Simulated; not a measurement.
**ZnSb: a trial structure relaxed**

Aim: relax ZnSb from this start, caesium chloride type (Pm-3m, No. 221), and see where it ends.

Computed with an electronic-structure code (DFT r2SCAN, scalar-relativistic, plane waves, PAW, unless a step's input says otherwise).

## (1) The structure to begin with

Symmetry: Pm-3m, No. 221, cubic system. The conventional cell has a = 3.672 Å, b = 3.672 Å, c = 3.672 Å, α = 90.00°, β = 90.00°, γ = 90.00°. Around Zn (site symmetry m-3m) lie 8 Sb at 3.18 Å. Sb (site symmetry m-3m) is surrounded by 8 Zn at 3.18 Å.

As a file:

```cif
data_structure
_symmetry_space_group_name_H-M 'P 1'
_symmetry_Int_Tables_number 1
_cell_length_a 3.6724
_cell_length_b 3.6724
_cell_length_c 3.6724
_cell_angle_alpha 90.000
_cell_angle_beta 90.000
_cell_angle_gamma 90.000
_cell_volume 49.53
loop_
_atom_site_label
_atom_site_type_symbol
_atom_site_fract_x
_atom_site_fract_y
_atom_site_fract_z
_atom_site_occupancy
Zn1 Zn 0.00000 0.00000 0.00000 1
Sb1 Sb 0.50000 0.50000 0.50000 1
```

## (2) Probe: one point at the start

input.yaml

```yaml
crystal:
  lattice:
    - [3.6723596016, 0.0, 0.0]
    - [0.0, 3.6723596016, 0.0]
    - [0.0, 0.0, 3.6723596016]
  atoms:
    - { symbol: Zn, position: [0.0, 0.0, 0.0] }
    - { symbol: Sb, position: [0.5, 0.5, 0.5] }
basis:
  ecutwfc: 500
kpoints:
  mp_grid: { grid: [6, 6, 6] }
hamiltonian:
  xc: r2scan
scf:
  occupations: { method: gaussian, width: 0.1 }
  lower_state_search: "off"
output:
  forces: true
  stress: true
  eigenvalues: true
```

Run with:

```
$ dft run input.yaml --threads 1 --pin off --max-ram 2560MiB --backend cpu --events-out ev --progress --plain --runs-dir out
```

Output, cut to the lines that bear on the results:

```text
[...]
SCF converged after 7 iterations
Free energy (F): -9823.988681 eV
[...]
E sigma→0 (E₀):  -9823.987601 eV
Entropy (-TS):   -0.002160 eV (-1.080 meV/atom)
Fermi energy:    8.904548 eV
[...]
--- Forces (eV/Å), atoms counted from 1 ---
  atom   1  Zn    -0.00000000     0.00000000     0.00000000
  atom   2  Sb     0.00000000    -0.00000000     0.00000000
[...]
--- Stress (GPa, compression-positive) ---
       -6.310409       0.000000       0.000000
        0.000000      -6.310409       0.000000
       -0.000000       0.000000      -6.310409
  P = ⅓ Tr σ = -6.3104 GPa (-63.104 kbar)
--- Band table (eV; the first three rows and the last of 20) ---
  k-point 0: bands = ["-21.0346", "-21.0346", "-21.0068", "-21.0068", "-21.0068", "-2.7687", "1.6986", "1.6986", "1.8405", "1.8405", "1.8405", "8.8938", "8.9948", "8.9948", "8.9948", "14.1457", "14.1457", "19.3780"]
[...]
```

Run time: 3.9 s. Hardware: 1 thread of Intel Xeon Platinum 8488C (Sapphire Rapids), shared host; peak memory 0.43 GiB.

From the probe: pressure -6.3 GPa, largest force 0.00 eV/Å, gap on this mesh none (metal). With stress or forces this large, a rough relaxation on a coarse mesh goes ahead of the careful one.

## (3) Coarse relaxation

input.yaml, as its differences from that of step 2:

```diff
@@ -21 +21,6 @@
   eigenvalues: true
+relax:
+  adjacent_minimum: "off"
+  f_tol: 0.04
+  max_steps: 70
+  cell: { stress_tol: 0.4 }
```

Run with:

```
$ dft run input.yaml --threads 1 --pin off --max-ram 2560MiB --backend cpu --events-out ev --progress --plain --runs-dir out
```

Output:

```text
Warning: RAYON_NUM_THREADS=1 ignored (pool sized by the plan → 1); use --threads N
Engine: dft, x86_64-unknown-linux-gnu
Pseudopotentials: kind: paw
Pseudopotential: Zn, paw, valence charge 12, recommended cutoff 500 eV (meta_gga), Zn.paw
Pseudopotential: Sb, paw, valence charge 15, recommended cutoff 500 eV (meta_gga), Sb.paw
Functional definition: r2SCAN
  parameter k0 = 0.174
  parameter k1 = 0.065
  parameter a1 = 4.9479
  exchange = r2scan_x(k0 = k0, k1 = k1, a1 = a1)
  correlation = r2scan_c
Crystal: 2 atoms, lattice volume = 49.526 Å³
Basis set: ecut = 500 eV, 1237 PW (Γ), exchange–correlation on 108×108×108 points (64 copies of the dense FFT grid, shifted against one another)
Bands: 18, of which v1, the nominal top of the filled ones, is band 14 counted from 1 (13 counted from 0)
Symmetry: 48 space group operations
Space group: Pm-3m (ITA 221), of the structure as read, at distance tolerance 3.7e-5 Å
k-points: 20 of 216
Non-local potential: Zn, projectors of the file, l = 0: 2, l = 1: 2, l = 2: 3, l = 3: 1
Non-local potential: Sb, projectors of the file, l = 0: 2, l = 1: 2, l = 2: 2, l = 3: 2
PAW form: soft (Blöchl's): semilocal exchange-correlation on the pseudo side does not see the compensation charge
PAW frozen core: Zn, regenerated for the run's functional (the file was generated under x = pbe(κ = 0.804, μ = 0.2195149727645171), c = pbe(β = 0.06672455060314922))
PAW frozen core: Sb, regenerated for the run's functional (the file was generated under x = pbe(κ = 0.804, μ = 0.2195149727645171), c = pbe(β = 0.06672455060314922))
PAW one-centre angular grid: Zn, 590 points (default); XC on 261 of its mesh's 2673 points in the sphere
PAW one-centre angular grid: Sb, 590 points (default); XC on 160 Gauss nodes
Initial density: superposition of atomic densities (neutral atoms: chi_scale 0, normalization atom), corrected by the library's trained network
Initial wavefunctions: pseudopotential atomic-orbital guess
Functional: x = r2scan, c = r2scan; τ floored in thin density (d = 2e-4 eV/Å³)
SCF iter   1: F=-9823.953124 eV  HF=-9823.995596 eV  |F-HF|=4.25e-2  |Δ(HF+E_count)|=         —  Δρ=1.30e-2  dr2=4.29e-2  dr2_τ=4.95e-4  ethr=1.77e-3  ⟨swp⟩=5.8  Hψ=1974  notcnv=0
preconditioner: auto → Resta (q_TF=auto, 2.466 Å⁻¹)  ε∞=5.0  [insulator: Δε(μ)=0.208 eV  Ē_g=10.846 eV  σ=0.100 eV  W_gap=0.84  n_scr=18 (ndim 8)  ℏωp=21.8 eV  f_vac=0.000  D(μ)=0.34/eV (n_scr^D=0)  ε∞_Penn≈5.0]
SCF iter   2: F=-9823.984881 eV  HF=-9823.989733 eV  |F-HF|=4.85e-3  |Δ(HF+E_count)|=   5.86e-3  Δρ=2.28e-3  dr2=9.46e-4  dr2_τ=2.07e-4  ethr=1.59e-4  ⟨swp⟩=2.0  Hψ=837  notcnv=0  defer=7
SCF iter   3: F=-9823.988347 eV  HF=-9823.988392 eV  |F-HF|=4.48e-5  |Δ(HF+E_count)|=   1.34e-3  Δρ=2.47e-3  dr2=1.45e-3  dr2_τ=1.63e-5  ethr=3.50e-6  ⟨swp⟩=2.0  Hψ=614  notcnv=0  defer=7
SCF iter   4: F=-9823.988659 eV  HF=-9823.988594 eV  |F-HF|=6.52e-5  |Δ(HF+E_count)|=   2.02e-4  Δρ=4.88e-4  dr2=7.00e-5  dr2_τ=2.06e-6  ethr=3.50e-6  ⟨swp⟩=2.0  Hψ=602  notcnv=0  defer=7
SCF iter   5: F=-9823.988678 eV  HF=-9823.988670 eV  |F-HF|=7.96e-6  |Δ(HF+E_count)|=   7.59e-5  Δρ=1.16e-4  dr2=6.46e-6  dr2_τ=8.44e-8  ethr=2.59e-7  ⟨swp⟩=2.0  Hψ=535  notcnv=0  defer=7
SCF iter   6: F=-9823.988681 eV  HF=-9823.988679 eV  |F-HF|=1.62e-6  |Δ(HF+E_count)|=   9.01e-6  Δρ=4.46e-5  dr2=7.71e-7  dr2_τ=5.73e-9  ethr=2.39e-8  ⟨swp⟩=2.4  Hψ=580  notcnv=0  defer=7
SCF iter   7: F=-9823.988681 eV  HF=-9823.988681 eV  |F-HF|=3.36e-8  |Δ(HF+E_count)|=   1.99e-6  Δρ=7.77e-6  dr2=2.26e-8  dr2_τ=3.63e-10  ethr=3.70e-10  ⟨swp⟩=8.0  Hψ=1824  notcnv=0
SCF 1 converged in 7 iterations: F = -9823.988681 eV  dr2 = 2.26e-8
relax step   1: F+E_penalty+E_count = -9823.98868107 eV  Δ(F+E_penalty+E_count) = +0.000e0 eV  max|allowed force component| = 1.857e-29 eV/Å  Δτ_max = 0.0000 Å  P = -6.310 GPa  Ω = 49.526 Å³  (7 SCF iters, dr2 threshold 1.00e-7 eV, accepted)
Crystal: 2 atoms, lattice volume = 42.717 Å³
Basis set: ecut = 500 eV, 1045 PW (Γ), exchange–correlation on 108×108×108 points (64 copies of the dense FFT grid, shifted against one another)
Initial density: handed on by an earlier stage of this run
Initial wavefunctions: those handed on with the density
iter 1 solved again at ethr=1.98e-5 eV; its pass at ethr=3.10e-3 eV (dr2=5.34e-3 eV) is discarded
SCF iter   1: F=-9824.115696 eV  HF=-9823.919072 eV  |F-HF|=1.97e-1  |Δ(HF+E_count)|=         —  Δρ=3.13e-3  dr2=5.36e-3  dr2_τ=8.50e-2  ethr=1.98e-5  ⟨swp⟩=2.0  Hψ=2667  notcnv=0
preconditioner: auto → none  [insulator: Δε(μ)=0.299 eV  Ē_g=11.414 eV  σ=0.100 eV  W_gap=0.64  n_scr=6 (ndim 8)  ℏωp=23.4 eV  f_vac=0.000  D(μ)=0.41/eV (n_scr^D=0)  ε∞_Penn≈5.2]
SCF iter   2: F=-9824.130338 eV  HF=-9824.131056 eV  |F-HF|=7.18e-4  |Δ(HF+E_count)|=   2.12e-1  Δρ=2.06e-3  dr2=2.30e-3  dr2_τ=3.90e-5  ethr=1.98e-5  ⟨swp⟩=2.4  Hψ=815  notcnv=0
SCF iter   3: F=-9824.131294 eV  HF=-9824.131065 eV  |F-HF|=2.29e-4  |Δ(HF+E_count)|=   8.20e-6  Δρ=1.04e-3  dr2=3.62e-4  dr2_τ=2.39e-6  ethr=8.53e-6  ⟨swp⟩=2.0  Hψ=600  notcnv=0
SCF iter   4: F=-9824.131298 eV  HF=-9824.131302 eV  |F-HF|=4.05e-6  |Δ(HF+E_count)|=   2.38e-4  Δρ=6.79e-4  dr2=1.54e-4  dr2_τ=1.34e-6  ethr=1.34e-6  ⟨swp⟩=2.0  Hψ=621  notcnv=0
SCF iter   5: F=-9824.131372 eV  HF=-9824.131375 eV  |F-HF|=3.49e-6  |Δ(HF+E_count)|=   7.29e-5  Δρ=1.00e-4  dr2=7.12e-6  dr2_τ=1.87e-7  ethr=5.69e-7  ⟨swp⟩=2.0  Hψ=527  notcnv=0
SCF iter   6: F=-9824.131375 eV  HF=-9824.131375 eV  |F-HF|=3.80e-7  |Δ(HF+E_count)|=   3.64e-7  Δρ=3.51e-5  dr2=9.83e-7  dr2_τ=2.42e-9  ethr=2.64e-8  ⟨swp⟩=2.6  Hψ=555  notcnv=0
SCF iter   7: F=-9824.131375 eV  HF=-9824.131375 eV  |F-HF|=1.42e-8  |Δ(HF+E_count)|=   8.72e-8  Δρ=1.37e-5  dr2=1.07e-7  dr2_τ=4.81e-10  ethr=7.41e-10  ⟨swp⟩=6.2  Hψ=1740  notcnv=0
SCF 2 converged in 7 iterations: F = -9824.131375 eV  dr2 = 1.07e-7
relax step   2: F+E_penalty+E_count = -9824.13137497 eV  Δ(F+E_penalty+E_count) = -1.427e-1 eV  max|allowed force component| = 3.793e-29 eV/Å  Δτ_max = 0.0000 Å  P = +0.788 GPa  Ω = 42.717 Å³  energy of the carried Pulay correction = +9.627e-4 eV  (7 SCF iters, dr2 threshold 2.00e-7 eV, accepted)
Crystal: 2 atoms, lattice volume = 43.379 Å³
Basis set: ecut = 500 eV, 1141 PW (Γ), exchange–correlation on 108×108×108 points (64 copies of the dense FFT grid, shifted against one another)
iter 1 solved again at ethr=3.05e-7 eV; its pass at ethr=3.10e-3 eV (dr2=8.23e-5 eV) is discarded
SCF iter   1: F=-9824.132174 eV  HF=-9824.128027 eV  |F-HF|=4.15e-3  |Δ(HF+E_count)|=         —  Δρ=4.97e-4  dr2=9.69e-5  dr2_τ=1.02e-3  ethr=3.05e-7  ⟨swp⟩=2.5  Hψ=2601  notcnv=0
preconditioner: auto → none  [insulator: Δε(μ)=0.151 eV  Ē_g=11.292 eV  σ=0.100 eV  W_gap=0.56  n_scr=6 (ndim 8)  ℏωp=23.2 eV  f_vac=0.000  D(μ)=0.40/eV (n_scr^D=0)  ε∞_Penn≈5.2]
SCF iter   2: F=-9824.132393 eV  HF=-9824.132399 eV  |F-HF|=5.58e-6  |Δ(HF+E_count)|=   4.37e-3  Δρ=1.92e-4  dr2=2.59e-5  dr2_τ=6.23e-7  ethr=3.05e-7  ⟨swp⟩=2.4  Hψ=641  notcnv=0
SCF iter   3: F=-9824.132399 eV  HF=-9824.132398 eV  |F-HF|=1.43e-6  |Δ(HF+E_count)|=   8.12e-7  Δρ=1.07e-4  dr2=5.43e-6  dr2_τ=2.23e-8  ethr=9.59e-8  ⟨swp⟩=2.0  Hψ=434  notcnv=0
SCF iter   4: F=-9824.132400 eV  HF=-9824.132401 eV  |F-HF|=4.21e-7  |Δ(HF+E_count)|=   2.80e-6  Δρ=4.14e-5  dr2=4.34e-7  dr2_τ=6.20e-9  ethr=2.01e-8  ⟨swp⟩=2.0  Hψ=531  notcnv=0
SCF iter   5: F=-9824.132400 eV  HF=-9824.132401 eV  |F-HF|=2.62e-7  |Δ(HF+E_count)|=   4.63e-8  Δρ=1.89e-5  dr2=2.27e-7  dr2_τ=3.41e-9  ethr=7.41e-10  ⟨swp⟩=6.7  Hψ=1945  notcnv=0
SCF iter   6: F=-9824.132401 eV  HF=-9824.132401 eV  |F-HF|=2.61e-8  |Δ(HF+E_count)|=   6.60e-8  Δρ=5.82e-6  dr2=3.70e-8  dr2_τ=5.11e-11  ethr=7.41e-10  ⟨swp⟩=4.8  Hψ=1322  notcnv=0
SCF 3 converged in 6 iterations: F = -9824.132401 eV  dr2 = 3.70e-8
relax step   3: F+E_penalty+E_count = -9824.13240051 eV  Δ(F+E_penalty+E_count) = -1.026e-3 eV  max|allowed force component| = 6.147e-30 eV/Å  Δτ_max = 0.0000 Å  P = -0.228 GPa  Ω = 43.379 Å³  energy of the carried Pulay correction = +8.629e-4 eV  (6 SCF iters, dr2 threshold 2.00e-7 eV, accepted)
Initial wavefunctions: pseudopotential atomic-orbital guess (no wavefunctions were taken with the density)
iter 1 solved again at ethr=1.00e-7 eV; its pass at ethr=3.10e-3 eV (dr2=2.70e-5 eV) is discarded
SCF iter   1: F=-9824.131812 eV  HF=-9824.131809 eV  |F-HF|=2.55e-6  |Δ(HF+E_count)|=         —  Δρ=9.40e-5  dr2=1.19e-6  dr2_τ=9.21e-7  ethr=1.00e-7  ⟨swp⟩=3.2  Hψ=2930  notcnv=0
preconditioner: auto → none  [insulator: Δε(μ)=0.173 eV  Ē_g=11.294 eV  σ=0.100 eV  W_gap=0.58  n_scr=6 (ndim 8)  ℏωp=23.2 eV  f_vac=0.000  D(μ)=0.39/eV (n_scr^D=0)  ε∞_Penn≈5.2]
SCF iter   2: F=-9824.131811 eV  HF=-9824.131811 eV  |F-HF|=5.28e-7  |Δ(HF+E_count)|=   1.46e-6  Δρ=7.85e-5  dr2=1.13e-6  dr2_τ=5.11e-8  ethr=4.40e-9  ⟨swp⟩=2.0  Hψ=532  notcnv=0
SCF iter   3: F=-9824.131811 eV  HF=-9824.131812 eV  |F-HF|=1.31e-6  |Δ(HF+E_count)|=   1.13e-6  Δρ=4.45e-5  dr2=6.33e-7  dr2_τ=7.15e-9  ethr=4.17e-9  ⟨swp⟩=2.0  Hψ=531  notcnv=0
SCF iter   4: F=-9824.131812 eV  HF=-9824.131812 eV  |F-HF|=1.27e-8  |Δ(HF+E_count)|=   3.70e-7  Δρ=6.19e-6  dr2=5.55e-9  dr2_τ=4.49e-10  ethr=2.35e-9  ⟨swp⟩=2.0  Hψ=511  notcnv=0
SCF iter   5: F=-9824.131812 eV  HF=-9824.131812 eV  |F-HF|=1.31e-9  |Δ(HF+E_count)|=   1.42e-8  Δρ=1.33e-6  dr2=4.18e-10  dr2_τ=2.78e-11  ethr=4.74e-12  ⟨swp⟩=5.5  Hψ=1531  notcnv=0
SCF 4 converged in 5 iterations: F = -9824.131812 eV  dr2 = 4.18e-10
relax step   4: F+E_penalty+E_count = -9824.13181170 eV  Δ(F+E_penalty+E_count) = +5.888e-4 eV  max|allowed force component| = 1.147e-29 eV/Å  Δτ_max = 0.0000 Å  P = -0.241 GPa  Ω = 43.379 Å³  stress off target by 2.41e-1 GPa  SCF on the basis re-selected at this cell (its energy is not comparable with the rows above)  (5 SCF iters)
basis re-selected at this cell: Δ(F+E_penalty+E_count) = +5.888e-4 eV, ΔP = -0.012 GPa vs the last step (what re-selecting the basis moved, of the pressure what is left beyond the Pulay correction that the steps carried, after the strain that the cell walked since its last selection, with what the two solves' SCF thresholds leave and, on support functions, any second-order correction that the steps lacked; it is no measure of the basis error at this ecutwfc). This SCF's stress stands 2.41e-1 GPa from its target on what of the cell is left free (relax.cell.stress_tol is 4.00e-1 GPa) and its largest allowed force component is 1.15e-29 eV/Å (relax.f_tol is 4.00e-2 eV/Å): within both
SCF converged after 5 iterations
Free energy (F): -9824.131812 eV
Harris-Foulkes:  -9824.131812 eV  (|F-HF|=1.31e-9)
Internal energy: -9824.129844 eV  (E = F + TS)
E sigma→0 (E₀):  -9824.130828 eV
Entropy (-TS):   -0.001968 eV (-0.984 meV/atom)
Fermi energy:    10.868177 eV
--- Per-component energies (eV) ---
  E_band       = -116.054561
  E_kinetic    = 335.843608
  E_local      = -3031.874989  (includes V_loc(G=0)·N_el)
  E_nonlocal   = 978.619575
  E_hartree    = 1330.101127
  E_xc         = -250.697725
  E_vxc        = -155.926629  (∫ρ·V_xc dr)
  E_paw        = -6449.553295  (= ΣΔE_a)
  E_vpaw       = -913.023296  (= ΣTr[D̂ρ^β])
  E_aug_tail   = -0.000048  (compensation charges beyond the density's cutoff)
  E_vtau       = 10.105209  (kinetic-family band-sum trace: ∫τ·v_τ [+ j·A + Jᵃ·Aᵃ] dr)
  E_ewald      = -2736.891514
  E_core_change = 0.323418  (= ΣΔE_core)
  E_smearing   = -0.001968  (= −TS)
  E_closure    = -0.000000  (closes the sum)
  Σ components = -9824.131812   (vs F -9824.131812, Δ=0.00e0)
--- Forces (eV/Å), atoms counted from 1 ---
  atom   1  Zn     0.00000000     0.00000000    -0.00000000
  atom   2  Sb     0.00000000     0.00000000     0.00000000
  max |Σ_I F_I| component: 2.75e-29 eV/Å
--- Stress (GPa, compression-positive) ---
       -0.240550      -0.000000       0.000000
       -0.000000      -0.240550       0.000000
        0.000000       0.000000      -0.240550
  P = ⅓ Tr σ = -0.2406 GPa (-2.406 kbar)
--- Band table (eV; the first three rows and the last of 20) ---
  k-point 0: bands = ["-19.1779", "-19.1779", "-19.1300", "-19.1300", "-19.1300", "-1.7917", "3.3533", "3.3533", "3.5573", "3.5573", "3.5573", "10.8857", "10.8857", "10.8857", "11.6239", "16.0328", "16.0328", "22.6243"]
  k-point 1: bands = ["-19.1774", "-19.1653", "-19.1336", "-19.1336", "-19.1297", "-1.4631", "3.3602", "3.3726", "3.5229", "3.5229", "3.5582", "8.0838", "11.2820", "11.2820", "13.0235", "16.2995", "18.3551", "20.8319"]
  k-point 2: bands = ["-19.1764", "-19.1407", "-19.1407", "-19.1402", "-19.1290", "-0.5570", "3.3239", "3.3742", "3.4572", "3.4572", "3.5600", "5.2736", "12.3402", "12.3402", "14.1508", "17.0751", "18.0334", "18.0931"]
  k-point 19: bands = ["-19.1594", "-19.1594", "-19.1594", "-19.0994", "-19.0994", "3.1473", "3.1473", "3.1473", "3.6601", "3.6601", "3.6983", "8.8060", "8.8060", "8.8060", "10.7124", "11.4128", "11.4128", "11.4128"]
--- Relaxed structure (3 steps of the walk, 3 accepted, 1 SCFs on fresh bases) ---
  F+E_penalty+E_count = -9824.13181170 eV   max|allowed force component| = 1.147e-29 eV/Å   (the final SCF, on the basis selected at the relaxed cell)
  cell:  # Å, volume = 43.3791 Å³
    - [3.5136625508826986, 2.3753135980775907e-33, -1.5407439555097887e-33]
    - [3.2098832406453937e-34, 3.5136625508826986, 0.0]
    - [-1.5407439555097887e-33, 0.0, 3.5136625508826986]
  atoms:
    - { symbol: Zn, position: [3.277746042811149e-36, -3.2777460429224434e-36, 2.1851640286070125e-36] }
    - { symbol: Sb, position: [0.49999999999999994, 0.49999999999999994, 0.49999999999999994] }
```

It took 12 s on 1 thread of Intel Xeon Platinum 8488C (Sapphire Rapids), shared host; peak memory 0.45 GiB.

The steps of the relaxation:

```csv
step,E - E(step 1) (eV/cell),largest force component (eV/Å),pressure (GPa),volume (Å³)
1,0.0000,0.0000,-6.31,49.53
2,-0.1427,0.0000,0.79,42.72
3,-0.1437,0.0000,-0.23,43.38
4,-0.1431,0.0000,-0.24,43.38
```

Step 1 is the start. Step 4 repeats the geometry before it on a plane-wave basis chosen anew for that cell, so its energy need not be comparable with the rows above.

|  | before | after | change |
| --- | --- | --- | --- |
| a (Å) | 3.672 | 3.514 | -4.3 % |
| b (Å) | 3.672 | 3.514 | -4.3 % |
| c (Å) | 3.672 | 3.514 | -4.3 % |
| volume (Å³/atom) | 24.76 | 21.69 | -12.4 % |
| shortest distance (Å) | 3.180 | 3.043 | -4.3 % |
| space group (0.01 Å) | Pm-3m | Pm-3m | same |

Forces and stress were held to the start's 48 operations: a distortion of lower symmetry was not tested.

## (4) Full relaxation

input.yaml

```yaml
crystal:
  lattice:
    - [3.5136625509, 0.0, 0.0]
    - [0.0, 3.5136625509, 0.0]
    - [0.0, 0.0, 3.5136625509]
  atoms:
    - { symbol: Zn, position: [0.0, 0.0, 0.0] }
    - { symbol: Sb, position: [0.5, 0.5, 0.5] }
basis:
  ecutwfc: 500
kpoints:
  mp_grid: { grid: [16, 16, 16] }
hamiltonian:
  xc: r2scan
scf:
  occupations: { method: gaussian, width: 0.1 }
output:
  forces: true
  stress: true
  eigenvalues: true
relax:
  adjacent_minimum: "off"
  f_tol: 0.01
  max_steps: 80
  cell: { stress_tol: 0.05 }
```

Run with:

```
$ dft run input.yaml --threads 1 --pin off --max-ram 2560MiB --backend cpu --events-out ev --progress --plain --runs-dir out
```

Output, cut to the lines that bear on the results:

```text
Warning: RAYON_NUM_THREADS=1 ignored (pool sized by the plan → 1); use --threads N
[...]
[... 4 set-up lines as earlier in the session ...]
[...]
Crystal: 2 atoms, lattice volume = 43.379 Å³
Basis set: ecut = 500 eV, 1141 PW (Γ), exchange–correlation on 108×108×108 points (64 copies of the dense FFT grid, shifted against one another)
Bands: 18, of which v1, the nominal top of the filled ones, is band 14 counted from 1 (13 counted from 0)
[... 1 set-up line as earlier in the session ...]
Space group: Pm-3m (ITA 221), of the structure as read, at distance tolerance 3.5e-5 Å
k-points: 165 of 4096
[...]
        0.000000      -0.003703       0.000000
        0.000000       0.000000      -0.003703
  P = ⅓ Tr σ = -0.0037 GPa (-0.037 kbar)
--- Band table (eV; the first three rows and the last of 165) ---
  k-point 0: bands = ["-19.0545", "-19.0545", "-19.0056", "-19.0056", "-19.0056", "-1.7322", "3.4114", "3.4114", "3.6179", "3.6179", "3.6179", "10.9934", "10.9934", "10.9934", "11.7750", "16.1366", "16.1366", "22.8018"]
[...]
--- Relaxed structure (3 steps of the walk, 3 accepted, 1 SCFs on fresh bases) ---
  F+E_penalty+E_count = -9824.11516898 eV   max|allowed force component| = 4.628e-29 eV/Å   (the final SCF, on the basis selected at the relaxed cell)
  cell:  # Å, volume = 43.0870 Å³
    - [3.50575884222095, 7.703719777548943e-34, -6.419766481290786e-35]
    - [8.987673073807101e-34, 3.50575884222095, 1.6049416203226965e-35]
    - [6.419766481290786e-35, 1.6049416203226965e-35, 3.50575884222095]
  atoms:
    - { symbol: Zn, position: [6.851575515891109e-35, -1.8270868042369087e-35, -1.827086804237324e-35] }
    - { symbol: Sb, position: [0.49999999999999994, 0.49999999999999994, 0.49999999999999994] }
```

Run time: 46 s. Hardware: 1 thread of Intel Xeon Platinum 8488C (Sapphire Rapids), shared host; peak memory 0.56 GiB.

The steps of the relaxation:

```csv
step,energy from step 1 (eV/cell),largest force component (eV/Å),pressure (GPa),volume (Å³)
1,0.0000,0.0000,-0.43,43.38
2,-0.0004,0.0000,0.17,42.97
3,-0.0004,0.0000,0.00,43.09
4,-0.0004,0.0000,0.00,43.09
```

Step 1 is the start. Step 4 repeats the geometry before it on a plane-wave basis chosen anew for that cell, so its energy need not be comparable with the rows above.

|  | before | after | change |
| --- | --- | --- | --- |
| a (Å) | 3.514 | 3.506 | -0.2 % |
| b (Å) | 3.514 | 3.506 | -0.2 % |
| c (Å) | 3.514 | 3.506 | -0.2 % |
| volume (Å³/atom) | 21.69 | 21.54 | -0.7 % |
| shortest distance (Å) | 3.043 | 3.036 | -0.2 % |
| space group (0.01 Å) | Pm-3m | Pm-3m | same |

Forces and stress were held to the start's 48 operations: a distortion of lower symmetry was not tested.

(Part 1 of 2 ends here.)
